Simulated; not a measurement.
# CdHgS2: the cost of one run

Program: an electronic-structure code. Level of theory: DFT PBE, scalar-relativistic, plane waves, PAW. These are calculated values, not measurements.

## 1. The starting structure

It takes space group P3m1 (No. 156, trigonal). The conventional cell has a = 4.117 Å, b = 4.117 Å, c = 6.695 Å, α = 90.00°, β = 90.00°, γ = 120.00°. Around Cd (site symmetry 3m) lie 4 S at 2.52 Å. Hg (site symmetry 3m) has 4 S at 2.52 Å as nearest neighbours. S (site symmetry 3m) is surrounded by 3 Cd at 2.52 Å and 1 Hg at 2.52 Å. S (site symmetry 3m) is surrounded by 3 Hg at 2.52 Å and 1 Cd at 2.52 Å.

Structure file:

```cif
data_structure
_symmetry_space_group_name_H-M 'P 1'
_symmetry_Int_Tables_number 1
_cell_length_a 4.1166
_cell_length_b 4.1166
_cell_length_c 6.6947
_cell_angle_alpha 90.000
_cell_angle_beta 90.000
_cell_angle_gamma 120.000
_cell_volume 98.25
loop_
_atom_site_label
_atom_site_type_symbol
_atom_site_fract_x
_atom_site_fract_y
_atom_site_fract_z
_atom_site_occupancy
Cd1 Cd 0.33333 0.66667 0.00022 1
Hg1 Hg 0.66667 0.33333 0.50022 1
S1 S 0.66667 0.33333 0.87678 1
S2 S 0.33333 0.66667 0.37678 1
```

The start is an ordering of an alloy on its end members' structure types: elements ordered on the sites of the CdS type, Cd/Hg on Cd (P3m1, No. 156).

## 2. The guess as it stands, on a coarse mesh

The input, input.yaml:

```yaml
crystal:
  lattice:
    - [4.11660787, 0.0, 0.0]
    - [-2.05830393, 3.56508699, 0.0]
    - [0.0, 0.0, 6.69467747]
  atoms:
    - { symbol: Cd, position: [0.33333333, 0.66666667, 0.00022435] }
    - { symbol: Hg, position: [0.66666667, 0.33333333, 0.50022435] }
    - { symbol: S, position: [0.66666667, 0.33333333, 0.87677562] }
    - { symbol: S, position: [0.33333333, 0.66666667, 0.37677562] }
basis:
  ecutwfc: 420
kpoints:
  mp_grid: { grid: [6, 6, 4] }
hamiltonian:
  xc: pbe
scf:
  occupations: { method: gaussian, width: 0.1 }
  lower_state_search: "off"
output:
  forces: true
  stress: true
  eigenvalues: true
```

Started as:

```
dft run input.yaml --threads 1 --pin off --max-ram 2560MiB --backend cpu --events-out ev --progress --plain --runs-dir out
```

Q: Estimate wall time and peak memory on 1 thread of Arm Neoverse V2, shared host.

About 5.5 s, with a peak of 0.34 GiB.
